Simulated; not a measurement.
# LaP (CsCl type): optics inputs, tried as typed

Which of these optics inputs for LaP (CsCl type) end well? Each is run as it stands.

Computed with an electronic-structure code (plane waves, PAW; the settings change from run to run, as each input shows, unless a step's input says otherwise).

1 further run of the same task is left out (it didn't finish). Runs told in other sessions of the task aren't counted.

### 1 The starting structure

It takes space group Pm-3m (No. 221, cubic). Conventional cell: a = 3.650 Å, b = 3.650 Å, c = 3.650 Å, α = 90.00°, β = 90.00°, γ = 90.00°. Around La (site symmetry m-3m) lie 8 P at 3.16 Å. P (site symmetry m-3m) is surrounded by 8 La at 3.16 Å.

Structure file:

```xyz
2
Lattice="3.6497 0.0000 0.0000 0.0000 3.6497 0.0000 0.0000 0.0000 3.6497" Properties=species:S:1:pos:R:3 pbc="T T T"
La    0.0000    0.0000    0.0000
P     1.8248    1.8248    1.8248
```

The cell was relaxed beforehand with r2SCAN; those runs aren't shown. No run includes spin-orbit coupling, which matters for La.

For scale, an earlier run with the standard settings (PBE, 6×6×6, gaussian width 0.1 eV, scissors 0 eV) gave tallest peak of ε₂: 61.8 at 0.10 eV.

### 2 Run 1

Contents of input.yaml:

```yaml
crystal:
  lattice:
    - [3.6496601322, 0.0, 0.0]
    - [0.0, 3.6496601322, 0.0]
    - [0.0, 0.0, 3.6496601322]
  atoms:
    - { symbol: La, position: [0.0, 0.0, 0.0] }
    - { symbol: P, position: [0.5, 0.5, 0.5] }
kpoints:
  mp_grid: { grid: [6, 6, 6] }
hamiltonian:
  xc: pbe
scf:
  occupations: { method: fermi_dirac, width: 0.02 }
output:
  optics:
    e_range: [2, 20]
    de: 0.1
    sigma: 0.05
    scissors: 0
    scheme: fermi_dirac
    drude_damping: 0.1
    bands: scf
```

Started as:

```bash
$ dft run input.yaml --threads 4 --pin off --max-ram 3686MiB --backend cpu --events-out ev --progress --plain --runs-dir out
```

The log of the run:

```text
Warning: RAYON_NUM_THREADS=4 ignored (pool sized by the plan → 4); use --threads N
Engine: dft, aarch64-unknown-linux-gnu
Pseudopotentials: kind: paw
Pseudopotential: La, paw, valence charge 11, recommended cutoff 420 eV (normal), La.paw
Pseudopotential: P, paw, valence charge 5, recommended cutoff 420 eV (normal), P.paw
Functional definition: PBE
  parameter kappa = 0.804
  parameter beta = 0.06672455060314922
  exchange = pbe_x(kappa = kappa, mu = beta*pi^2/3)
  correlation = pbe_c(beta = beta)
Crystal: 2 atoms, lattice volume = 48.614 Å³
Basis set: ecut = 420 eV, 949 PW (Γ)
Bands: 12, of which v1, the nominal top of the filled ones, is band 8 counted from 1 (7 counted from 0)
Symmetry: 48 space group operations
Space group: Pm-3m (ITA 221), of the structure as read, at distance tolerance 3.6e-5 Å
k-points: 20 of 216
Non-local potential: La, projectors of the file, l = 0: 3, l = 1: 2, l = 2: 2, l = 3: 3
Non-local potential: P, projectors of the file, l = 0: 2, l = 1: 2, l = 2: 2
PAW form: soft (Blöchl's): semilocal exchange-correlation on the pseudo side does not see the compensation charge
PAW one-centre angular grid: La, 590 points (default); XC on 64 Gauss nodes
PAW one-centre angular grid: P, 110 points (default); XC on 64 Gauss nodes
Initial density: superposition of atomic densities (neutral atoms: chi_scale 0, normalization atom), corrected by the library's trained network
Initial wavefunctions: pseudopotential atomic-orbital guess
Functional: x = pbe(κ = 0.804, μ = 0.2195149727645171), c = pbe(β = 0.06672455060314922)
SCF iter   1: F=—  HF=-7008.202296 eV  |F-HF|=—  |Δ(HF+E_count)|=         —  Δρ=6.54e-3  dr2=3.99e-2  ethr=1.77e-3  ⟨swp⟩=5.1  Hψ=1299  notcnv=0
preconditioner: auto → none  [insulator: Δε(μ)=0.111 eV  Ē_g=10.840 eV  σ=0.020 eV  W_gap=0.85  n_scr=6 (ndim 8)  ℏωp=19.9 eV  f_vac=0.000  D(μ)=0.97/eV (n_scr^D=6)  ε∞_Penn≈4.4]
SCF iter   2: F=—  HF=-7008.200835 eV  |F-HF|=—  |Δ(HF+E_count)|=   1.46e-3  Δρ=5.13e-3  dr2=2.65e-2  ethr=2.50e-4  ⟨swp⟩=2.8  Hψ=577  notcnv=0
SCF iter   3: F=—  HF=-7008.195413 eV  |F-HF|=—  |Δ(HF+E_count)|=   5.42e-3  Δρ=1.95e-3  dr2=2.14e-3  ethr=1.66e-4  ⟨swp⟩=2.7  Hψ=422  notcnv=0
SCF iter   4: F=—  HF=-7008.195661 eV  |F-HF|=—  |Δ(HF+E_count)|=   2.48e-4  Δρ=3.85e-4  dr2=5.00e-5  ethr=1.34e-5  ⟨swp⟩=2.0  Hψ=376  notcnv=0
SCF iter   5: F=—  HF=-7008.195701 eV  |F-HF|=—  |Δ(HF+E_count)|=   4.01e-5  Δρ=9.11e-5  dr2=4.93e-6  ethr=3.13e-7  ⟨swp⟩=2.6  Hψ=397  notcnv=0
SCF iter   6: F=—  HF=-7008.195705 eV  |F-HF|=—  |Δ(HF+E_count)|=   3.66e-6  Δρ=1.68e-5  dr2=2.41e-7  ethr=3.08e-8  ⟨swp⟩=2.1  Hψ=329  notcnv=0
SCF iter   7: F=—  HF=-7008.195703 eV  |F-HF|=—  |Δ(HF+E_count)|=   1.37e-6  Δρ=2.07e-6  dr2=2.23e-9  ethr=1.51e-9  ⟨swp⟩=2.0  Hψ=297  notcnv=0
SCF iter   8: F=—  HF=-7008.195703 eV  |F-HF|=—  |Δ(HF+E_count)|=  5.09e-11  Δρ=3.78e-7  dr2=9.54e-11  ethr=1.40e-11  ⟨swp⟩=2.1  Hψ=365  notcnv=0
SCF iter   9: F=-7008.195703 eV  HF=-7008.195703 eV  |F-HF|=0.00e0  |Δ(HF+E_count)|=  5.46e-12  Δρ=4.59e-8  dr2=9.94e-13  ethr=1.00e-12  ⟨swp⟩=4.3  Hψ=929  notcnv=0
SCF 1 converged in 9 iterations: F = -7008.195703 eV  dr2 = 9.94e-13
Optics k sum: 0 of 20 k-points
[...]
SCF converged after 9 iterations
Free energy (F): -7008.195703 eV
Harris-Foulkes:  -7008.195703 eV  (|F-HF|=0.00e0)
Internal energy: -7008.192890 eV  (E = F + TS)
E sigma→0 (E₀):  -7008.194297 eV
Entropy (-TS):   -0.002813 eV (-1.406 meV/atom)
Fermi energy:    11.157279 eV
--- Per-component energies (eV) ---
  E_band       = -11.388670
  E_kinetic    = 261.895440
  E_local      = -320.430024  (includes V_loc(G=0)·N_el)
  E_nonlocal   = 130.905223
  E_hartree    = 98.756766
  E_xc         = -201.178147
  E_vxc        = -208.838356  (∫ρ·V_xc dr)
  E_paw        = -5986.923461  (= ΣΔE_a)
  E_vpaw       = -72.434500  (= ΣTr[D̂ρ^β])
  E_aug_tail   = 0.000002  (compensation charges beyond the density's cutoff)
  E_ewald      = -991.218689
  E_smearing   = -0.002813  (= −TS)
  E_closure    = 0.000000  (closes the sum)
  Σ components = -7008.195703   (vs F -7008.195703, Δ=0.00e0)
--- Band table (eV; the first three rows and the last of 20) ---
  k-point 0: bands = ["-21.3383", "-4.6441", "-4.6441", "-4.6441", "1.1673", "10.4734", "10.4734", "11.4024", "11.4024", "11.4024", "13.4660", "13.4660"]
  k-point 1: bands = ["-21.3148", "-4.9682", "-4.6151", "-4.6151", "1.5382", "9.6340", "10.6665", "11.1372", "11.1372", "11.8872", "13.3802", "13.4603"]
  k-point 2: bands = ["-21.2672", "-5.5348", "-4.5562", "-4.5562", "2.3171", "7.9949", "10.6090", "10.6090", "11.1644", "13.0431", "13.1045", "13.4549"]
  k-point 19: bands = ["-21.0676", "-5.3101", "-5.3101", "-5.3101", "3.1768", "7.3431", "7.3431", "7.3431", "13.4896", "13.4896", "13.4896", "13.7991"]
```

It took 3.7 s on 4 threads of Arm Neoverse V2, shared host; peak memory 0.54 GiB.

From the head of optics.tsv:

```
# eps2_relative_error = 0.0058
# drude_weight_relative_error = 0.0411
# drude_damping_ev = 1e-1
# drude_plasma_energy_squared_ev2(xx yy zz xy xz yz) = 5.519983 5.519983 5.519983 0.000000 0.000000 0.000000
# drude_plasma_energy_ev(xx yy zz) = 2.349464 2.349464 2.349464
# f_sum_n_eff(xx yy zz) = 3.794424 3.794424 3.794424 of n_electrons = 16.000000
# n_bands = 12
# valid_up_to_ev = 1.592809
```

The dielectric function from optics.tsv (isotropic) (narrow peaks fall between the rows), first rows only: with so few bands summed, no part of the spectrum is complete:

```
E (eV)  ε₂ xx  ε₁ xx
  2.00   7.33   7.30
  2.10   9.13   8.62
  2.20  12.08   9.06
  2.30  15.00   7.87
  2.40  17.84   6.24
  2.50  21.69   1.33
  2.60  19.01  -6.20
  2.70  13.72  -8.21
  2.80  10.13  -7.77
  2.90   8.05  -6.67
```

Tallest peaks of ε₂ in the range shown: 21.7 at 2.50 eV. The bands are partly filled, so the low end hangs on the mesh and the damping.

### 3 Run 2

Edit input.yaml of step 2 so:

```diff
@@ -11,3 +11,3 @@
 hamiltonian:
-  xc: pbe
+  xc: r2scan
 scf:
@@ -16,5 +16,5 @@
   optics:
-    e_range: [2, 20]
+    e_range: [0, 30]
     de: 0.1
-    sigma: 0.05
+    sigma: 0.03
     scissors: 0
@@ -22,2 +22,2 @@
     drude_damping: 0.1
-    bands: scf
+    bands: { spectra_wanted_up_to: 30 }
```

Started as:

```bash
$ dft run input.yaml --threads 4 --pin off --max-ram 3686MiB --backend cpu --events-out ev --progress --plain --runs-dir out
```

The log of the run:

```text
Warning: RAYON_NUM_THREADS=4 ignored (pool sized by the plan → 4); use --threads N
Engine: dft, aarch64-unknown-linux-gnu
Pseudopotentials: kind: paw
Pseudopotential: La, paw, valence charge 11, recommended cutoff 500 eV (meta_gga), La.paw
Pseudopotential: P, paw, valence charge 5, recommended cutoff 500 eV (meta_gga), P.paw
Functional definition: r2SCAN
  parameter k0 = 0.174
  parameter k1 = 0.065
  parameter a1 = 4.9479
  exchange = r2scan_x(k0 = k0, k1 = k1, a1 = a1)
  correlation = r2scan_c
Crystal: 2 atoms, lattice volume = 48.614 Å³
Basis set: ecut = 500 eV, 1237 PW (Γ), exchange–correlation on 108×108×108 points (64 copies of the dense FFT grid, shifted against one another)
Bands: 12, of which v1, the nominal top of the filled ones, is band 8 counted from 1 (7 counted from 0)
Symmetry: 48 space group operations
Space group: Pm-3m (ITA 221), of the structure as read, at distance tolerance 3.6e-5 Å
k-points: 20 of 216
Non-local potential: La, projectors of the file, l = 0: 3, l = 1: 2, l = 2: 2, l = 3: 3
Non-local potential: P, projectors of the file, l = 0: 2, l = 1: 2, l = 2: 2
PAW form: soft (Blöchl's): semilocal exchange-correlation on the pseudo side does not see the compensation charge
PAW frozen core: La, regenerated for the run's functional (the file was generated under x = pbe(κ = 0.804, μ = 0.2195149727645171), c = pbe(β = 0.06672455060314922))
PAW frozen core: P, regenerated for the run's functional (the file was generated under x = pbe(κ = 0.804, μ = 0.2195149727645171), c = pbe(β = 0.06672455060314922))
PAW one-centre angular grid: La, 974 points (default); XC on 160 Gauss nodes
PAW one-centre angular grid: P, 302 points (default); XC on 160 Gauss nodes
Initial density: superposition of atomic densities (neutral atoms: chi_scale 0, normalization atom), corrected by the library's trained network
Initial wavefunctions: pseudopotential atomic-orbital guess
Functional: x = r2scan, c = r2scan; τ floored in thin density (d = 2e-4 eV/Å³)
SCF iter   1: F=—  HF=-7026.607871 eV  |F-HF|=—  |Δ(HF+E_count)|=         —  Δρ=1.24e-2  dr2=1.84e-1  dr2_τ=9.10e-3  ethr=1.77e-3  ⟨swp⟩=5.4  Hψ=1365  notcnv=0
preconditioner: auto → none  [insulator: Δε(μ)=0.296 eV  Ē_g=11.817 eV  σ=0.020 eV  W_gap=0.90  n_scr=6 (ndim 8)  ℏωp=19.9 eV  f_vac=0.000  D(μ)=0.85/eV (n_scr^D=6)  ε∞_Penn≈3.8]
SCF iter   2: F=—  HF=-7026.655428 eV  |F-HF|=—  |Δ(HF+E_count)|=   4.76e-2  Δρ=7.31e-3  dr2=4.26e-2  dr2_τ=3.35e-3  ethr=1.15e-3  ⟨swp⟩=3.0  Hψ=686  notcnv=0
SCF iter   3: F=—  HF=-7026.646691 eV  |F-HF|=—  |Δ(HF+E_count)|=   8.74e-3  Δρ=2.82e-3  dr2=3.80e-3  dr2_τ=1.34e-4  ethr=2.67e-4  ⟨swp⟩=3.4  Hψ=466  notcnv=0
SCF iter   4: F=—  HF=-7026.648053 eV  |F-HF|=—  |Δ(HF+E_count)|=   1.36e-3  Δρ=7.70e-4  dr2=6.51e-4  dr2_τ=1.08e-5  ethr=2.38e-5  ⟨swp⟩=2.8  Hψ=423  notcnv=0
SCF iter   5: F=—  HF=-7026.647948 eV  |F-HF|=—  |Δ(HF+E_count)|=   1.05e-4  Δρ=3.18e-4  dr2=1.13e-4  dr2_τ=5.57e-7  ethr=4.07e-6  ⟨swp⟩=2.3  Hψ=380  notcnv=0
SCF iter   6: F=—  HF=-7026.647926 eV  |F-HF|=—  |Δ(HF+E_count)|=   2.21e-5  Δρ=5.41e-5  dr2=2.18e-6  dr2_τ=4.52e-8  ethr=7.05e-7  ⟨swp⟩=2.0  Hψ=351  notcnv=0
SCF iter   7: F=—  HF=-7026.647925 eV  |F-HF|=—  |Δ(HF+E_count)|=   1.01e-6  Δρ=1.13e-5  dr2=1.38e-7  dr2_τ=1.26e-9  ethr=1.36e-8  ⟨swp⟩=2.3  Hψ=351  notcnv=0
SCF iter   8: F=—  HF=-7026.647925 eV  |F-HF|=—  |Δ(HF+E_count)|=   2.35e-8  Δρ=5.03e-7  dr2=6.90e-11  dr2_τ=1.09e-11  ethr=8.65e-10  ⟨swp⟩=2.0  Hψ=331  notcnv=0
SCF iter   9: F=—  HF=-7026.647925 eV  |F-HF|=—  |Δ(HF+E_count)|=  2.92e-10  Δρ=2.56e-7  dr2=6.32e-11  dr2_τ=1.57e-12  ethr=1.00e-12  ⟨swp⟩=5.3  Hψ=1160  notcnv=0
SCF iter  10: F=-7026.647925 eV  HF=-7026.647925 eV  |F-HF|=5.46e-12  |Δ(HF+E_count)|=  1.64e-11  Δρ=3.71e-8  dr2=8.24e-13  dr2_τ=4.33e-14  ethr=1.00e-12  ⟨swp⟩=1.8  Hψ=668  notcnv=0
SCF 1 converged in 10 iterations: F = -7026.647925 eV  dr2 = 8.24e-13
NSCF: frozen V_eff on 20 k-points
Optics k sum: 0 of 20 k-points
[...]
output.optics: what the bands over the 45 summed would add to eps1, eps2 and the energy-loss function is held between a lower and an upper bound (8 Lanczos steps). eps1, eps2 and their loss function (loss_summed_bands) are given on every row as the summed bands alone make them. Along an axis, on a row where the two bounds hold the loss function to about 1 % of the greater of itself and 0.5 % of |1/eps|, its cell (loss_completed) is given, with the completed eps1 and eps2 that it is formed of (a cell that is left empty reads nan in the table and null in the record). The two bounds hold it so along every axis on all 300 rows up to 30.000 eV. The run works to bound the rows up to 30.000 eV and no higher ones: a peak of the loss function over that energy may be left empty with no warning. To have the run work for it, set output.optics.bands.spectra_wanted_up_to to a higher energy. perfect_screening_sum, loss_f_sum_n_eff and, beside carriers, perfect_screening_limit are those of loss_summed_bands: over the bounded function the two sums would run over rows that are not all bounded, and lack what the bands left out lay past the top of the energy grid. Bounded is said of the bands left out alone, which are those that the basis at basis.ecutwfc holds: it says nothing of that cutoff, of the k-point mesh, of what the sum inside its cells errs by (eps2_relative_error), of the factors of all_electron_strengths, nor of how far the SCF is converged. The bands left out are taken at the k-points, and what their mean over the points' cells stands off that by is in neither bound: the run's estimate of it, which the test of a row counts in, is 0.07 % of |eps| at the most among the values given; where the mean stood off by over 0.5 % the points' spread read 0.1 to 3 times that
SCF converged after 10 iterations
Free energy (F): -7026.647925 eV
Harris-Foulkes:  -7026.647925 eV  (|F-HF|=5.46e-12)
Internal energy: -7026.646702 eV  (E = F + TS)
E sigma→0 (E₀):  -7026.647313 eV
Entropy (-TS):   -0.001223 eV (-0.612 meV/atom)
Fermi energy:    11.172014 eV
--- Per-component energies (eV) ---
  E_band       = -19.281368
  E_kinetic    = 262.018752
  E_local      = -317.813897  (includes V_loc(G=0)·N_el)
  E_nonlocal   = 128.726578
  E_hartree    = 97.457011
  E_xc         = -191.325162
  E_vxc        = -226.042670  (∫ρ·V_xc dr)
  E_paw        = -6014.468964  (= ΣΔE_a)
  E_vpaw       = -71.905577  (= ΣTr[D̂ρ^β])
  E_aug_tail   = 0.000001  (compensation charges beyond the density's cutoff)
  E_vtau       = 10.821434  (kinetic-family band-sum trace: ∫τ·v_τ [+ j·A + Jᵃ·Aᵃ] dr)
  E_ewald      = -991.218689
  E_core_change = -0.022330  (= ΣΔE_core)
  E_smearing   = -0.001223  (= −TS)
  E_closure    = 0.000000  (closes the sum)
  Σ components = -7026.647925   (vs F -7026.647925, Δ=0.00e0)
--- Band table (eV; the first three rows and the last of 20) ---
  k-point 0: bands = ["-22.5012", "-5.3825", "-5.3825", "-5.3825", "0.7189", "10.6801", "10.6801", "11.4260", "11.4260", "11.4260", "13.8690", "13.8690"]
  k-point 1: bands = ["-22.4769", "-5.7068", "-5.3529", "-5.3529", "1.1015", "9.6644", "10.8829", "11.1334", "11.1334", "12.1185", "13.7760", "13.8551"]
  k-point 2: bands = ["-22.4277", "-6.2763", "-5.2927", "-5.2927", "1.9078", "7.9522", "10.5677", "10.5677", "11.4074", "13.3886", "13.4767", "13.8372"]
  k-point 19: bands = ["-22.2233", "-6.0320", "-6.0320", "-6.0320", "2.8230", "7.1675", "7.1675", "7.1675", "13.8761", "13.8761", "13.8761", "14.2112"]
```

Wall time 14 s (4 threads of Arm Neoverse V2, shared host); peak memory 0.94 GiB.

From the head of optics.tsv:

```
# eps2_relative_error = 0.0034
# drude_weight_relative_error = 0.0679
# drude_damping_ev = 1e-1
# drude_plasma_energy_squared_ev2(xx yy zz xy xz yz) = 4.234609 4.234609 4.234609 0.000000 0.000000 -0.000000
# drude_plasma_energy_ev(xx yy zz) = 2.057817 2.057817 2.057817
# f_sum_n_eff(xx yy zz) = 16.049889 16.049889 16.049889 of n_electrons = 16.000000
# n_bands = 45
# n_bands_set_by = photon_energy
# valid_up_to_ev = 32.499720
```

The dielectric function from optics.tsv (isotropic), one row in 19 (narrow peaks fall between the rows):

```csv
E (eV),ε₂ xx,ε₁ xx
0.10,265.60,-179.14
2.00,4.30,11.53
3.90,13.79,6.77
5.80,6.60,-4.10
7.70,1.52,-1.70
9.60,2.29,-1.34
11.50,1.74,-1.14
13.40,0.61,-0.10
15.30,0.34,0.40
17.20,1.69,1.93
19.10,1.87,0.62
21.00,1.79,0.00
22.90,1.21,-0.03
24.80,0.56,-0.57
26.70,0.63,-0.36
28.60,0.19,0.15
```

(Part 1 of 2 ends here.)
